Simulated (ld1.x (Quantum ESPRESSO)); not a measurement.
**Tb: generating and testing a TM potential**

Task: generate the file, and judge it by its errors in other configurations, its logarithmic derivatives, its ghosts and its cutoff.

Method: ld1.x (Quantum ESPRESSO) 7.5, LDA (PW92), scalar-relativistic.

### Step 1. Starting point

Typed settings, in words:

```
element                 : terbium (Tb, Z = 65)
type                    : norm-conserving Troullier–Martins (Kleinman–Bylander form)
frozen core             : [Xe]
valence charge          : 11
reference configuration : 4f9 5d0 6s2 6p0
partial waves           : 6s (bound): rc 3.35 bohr; 6p (bound, empty): rc 3.60 bohr; 5d (bound, empty): rc 0.80 bohr; 4f (bound): rc 1.10 bohr
local potential         : all-electron potential smoothed inside 3.35 bohr (lloc = -1)
core correction         : not asked for
```

The outer shells as boxes (Hund's rule for the drawing; the calculation is spin-unpolarised):

```
[Xe] core
4f [↑↓][↑↓][↑ ][↑ ][↑ ][↑ ][↑ ]
5d [  ][  ][  ][  ][  ]
6s [↑↓]
6p [  ][  ][  ]
```

The nodes and maxima of the atom's own shells, from an earlier all-electron run, set the scale for the radii.

All-electron outer shells of the reference configuration (LDA (PW92), scalar-relativistic, ld1.x):

```tsv
shell	level (eV)	outermost node (bohr)	outermost maximum (bohr)
5s	-47.63	0.64	1.18
5p	-24.95	0.69	1.35
6s	-3.85	1.60	3.45
4f	-3.24	–	0.56
5d	-1.46	0.78	2.14
6p	-1.22	1.95	4.83
```

### Step 2. Generation

Tb.in

```
 &input
   title='Tb', zed=65., rel=1, dft='PW', iswitch=3,
   config='[Xe] 4f9 5d0 6s2 6p0',
   nld=4, rlderiv=3.90, eminld=-2.0, emaxld=5.0, deld=0.02
 /
 &inputp
   pseudotype=2, tm=.true., lloc=-1, rcloc=3.35,
   nlcc=.false.,
   file_pseudopw='Tb.UPF', file_wfcaegen='ae.wfc', file_wfcncgen='nc.wfc', file_beta='beta', file_chi='chi'
 /
4
6S  1  0   2.00   0.00  3.35  3.35  0.0
6P  2  1   0.00   0.00  3.60  3.60  0.0
5D  3  2   0.00   0.00  0.80  0.80  0.0
4F  4  3   9.00   0.00  1.10  1.10  0.0
 &test
   configts(1)='4f9 5d0 6s2 6p0'
 /
```

Started as:

```console
$ ld1.x < Tb.in > Tb.out
```

The output, Tb.out (without the banner and most projector matrices):

```text
     Program LD1 v.7.5
     --------------------------- All-electron run ----------------------------

     Tb
     scalar relativistic calculation

     atomic number is 65.00
     dft =PW   lsd =0 sic =0 latt =0  beta=0.20 tr2=1.0E-14
     Exchange-correlation= PW
                           (   1   4   0   0   0   0   0)
     mesh =1263 r(mesh) =  99.54529 a.u. xmin = -7.00 dx = 0.01250
     1 Ry =  13.60569312 eV, c = 137.03599908

     n l     nl                  e(Ry)          e(Ha)          e(eV)
     1 0     1S 1( 2.00)     -3808.2471     -1904.1235    -51813.8412
     2 0     2S 1( 2.00)      -631.3656      -315.6828     -8590.1670
     2 1     2P 1( 6.00)      -561.2543      -280.6272     -7636.2542
     3 0     3S 1( 2.00)      -139.9930       -69.9965     -1904.7019
     3 1     3P 1( 6.00)      -118.3728       -59.1864     -1610.5442
     4 0     4S 1( 2.00)       -27.6850       -13.8425      -376.6738
     4 1     4P 1( 6.00)       -20.5631       -10.2815      -279.7748
     3 2     3D 1(10.00)       -90.1463       -45.0731     -1226.5027
     5 0     5S 1( 2.00)        -3.5005        -1.7502       -47.6265
     5 1     5P 1( 6.00)        -1.8337        -0.9169       -24.9491
     4 2     4D 1(10.00)       -10.7881        -5.3940      -146.7792
     4 3     4F 1( 9.00)        -0.2380        -0.1190        -3.2385
     5 2     5D 1( 0.00)        -0.1075        -0.0537        -1.4622
     6 0     6S 1( 2.00)        -0.2831        -0.1415        -3.8517
     6 1     6P 1( 0.00)        -0.0897        -0.0448        -1.2200

     final scf error:  3.7E-15 reached in  29 iterations

     Etot =  -23402.431423 Ry,  -11701.215712 Ha, -318406.300275 eV

     Ekin =   25184.069288 Ry,   12592.034644 Ha,  342646.718317 eV
     Encl =  -57209.152294 Ry,  -28604.576147 Ha, -778370.169939 eV
     Eh   =    9118.912658 Ry,    4559.456329 Ha,  124069.127238 eV
     Exc  =    -496.261075 Ry,    -248.130537 Ha,   -6751.975891 eV

     normalization and overlap integrals

     s(1S/1S) =  1.000000  <r> =   0.0215  <r2> =    0.0006  r(max) =   0.0136
     s(2S/2S) =  1.000000  <r> =   0.0916  <r2> =    0.0099  r(max) =   0.0772
     s(2P/2P) =  1.000000  <r> =   0.0809  <r2> =    0.0080  r(max) =   0.0632
     s(3S/3S) =  1.000000  <r> =   0.2396  <r2> =    0.0656  r(max) =   0.2205
     s(3P/3P) =  1.000000  <r> =   0.2383  <r2> =    0.0658  r(max) =   0.2150
     s(4S/4S) =  1.000000  <r> =   0.5417  <r2> =    0.3314  r(max) =   0.5031
     s(4P/4P) =  1.000000  <r> =   0.5740  <r2> =    0.3749  r(max) =   0.5289
     s(3D/3D) =  1.000000  <r> =   0.2166  <r2> =    0.0551  r(max) =   0.1761
     s(5S/5S) =  1.000000  <r> =   1.3257  <r2> =    1.9814  r(max) =   1.1772
     s(5P/5P) =  1.000000  <r> =   1.5751  <r2> =    2.8318  r(max) =   1.3507
     s(4D/4D) =  1.000000  <r> =   0.6241  <r2> =    0.4524  r(max) =   0.5491
     s(4F/4F) =  1.000000  <r> =   0.9095  <r2> =    1.1623  r(max) =   0.5561
     s(5D/5D) =  1.000000  <r> =   3.3709  <r2> =   14.5164  r(max) =   2.1449
     s(6S/6S) =  1.000000  <r> =   4.1057  <r2> =   19.2117  r(max) =   3.4491
     s(6P/6P) =  1.000000  <r> =   5.8576  <r2> =   39.5530  r(max) =   4.8337

     ------------------------ End of All-electron run ------------------------

     --------------------- Generating NC pseudopotential ---------------------

      Generating local potential from pseudized AE potential:
      Matching radius rcloc =   3.3500

      Local pseudo, rcloc= 3.322 Estimated cut-off energy=     2.19 Ry

      Wfc   6S  rcut= 3.322  Using Troullier-Martins method

      Wfc   6P  rcut= 3.581  Using Troullier-Martins method

      Wfc   5D  rcut= 0.799  Using Troullier-Martins method

      Wfc   4F  rcut= 1.106  Using Troullier-Martins method

     ------------------- End of pseudopotential generation -------------------

     [... the all-electron block is printed once more ...]


     Computing logarithmic derivative in   3.88406

       Warning: n=3, l=2 expected 0 nodes, found 2
       Setting wfc to zero for this iteration
       (This warning will only be printed once per wavefunction)

     Computing logarithmic derivative in   3.88406
     Computing the partial wave expansion
     R is outside the sphere for l=    0 j= 0.00
     R is outside the sphere for l=    1 j= 0.00
     R is outside the sphere for l=    2 j= 0.00
     R is outside the sphere for l=    3 j= 0.00

     ---------------------- Testing the pseudopotential ----------------------

     Tb
     scalar relativistic calculation

     atomic number is 65.00   valence charge is 11.00
     dft =PW   lsd =0 sic =0 latt =0  beta=0.20 tr2=1.0E-14
     mesh =1263 r(mesh) =  99.54529 xmin = -7.00 dx = 0.01250

     n l     nl             e AE (Ry)        e PS (Ry)    De AE-PS (Ry)
     4 3     4F   1( 9.00)       -0.23803       -0.23799       -0.00004
     3 2     5D   1( 0.00)       -0.10747       -0.13649        0.02902  !
     1 0     6S   1( 2.00)       -0.28310       -0.28310        0.00000
     2 1     6P   1( 0.00)       -0.08967       -0.08966       -0.00000

     eps = 8.3E-15  iter =  8

     Etot =  -23402.431423 Ry,  -11701.215712 Ha, -318406.300275 eV
     Etotps =   -91.348667 Ry,     -45.674334 Ha,   -1242.861933 eV

     Ekin =     285.709929 Ry,     142.854965 Ha,    3887.281617 eV
     Encl =    -193.693542 Ry,     -96.846771 Ha,   -2635.334895 eV
     Ehrt =      93.423549 Ry,      46.711775 Ha,    1271.092142 eV
     Ecxc =     -15.208542 Ry,      -7.604271 Ha,    -206.922752 eV
     Epseu=    -261.580062 Ry,    -130.790031 Ha,   -3558.978045 eV

     ---------------------- End of pseudopotential test ----------------------
```

Wall time 3.6 s (1 thread of Neoverse-V2, shared host). (Generation and the later configuration tests together.)

Partial waves on a coarse radial grid (AE all-electron, PS pseudo):

```
r (bohr)    6p AE   6p PS
   0.180  -0.0691  0.0017
   0.360   0.0773  0.0067
   0.540   0.0806  0.0147
   0.720  -0.0279  0.0255
   0.900  -0.1252  0.0384
   1.080  -0.1746  0.0529
   1.260  -0.1794  0.0687
   1.440  -0.1527  0.0853
   1.620  -0.1069  0.1027
   1.800  -0.0511  0.1211
   1.980   0.0084  0.1407
   2.160   0.0675  0.1622
   2.340   0.1239  0.1862
   2.520   0.1763  0.2130
   2.700   0.2239  0.2425
   2.880   0.2664  0.2740
   3.060   0.3040  0.3062
   3.240   0.3367  0.3370
   3.420   0.3647  0.3647
   3.600   0.3882  0.3882
   3.780   0.4076  0.4076
   3.960   0.4232  0.4232
   4.140   0.4352  0.4352
   4.320   0.4440  0.4440
   4.500   0.4498  0.4498
   4.680   0.4529  0.4529
```

[end of part 1 of 2]
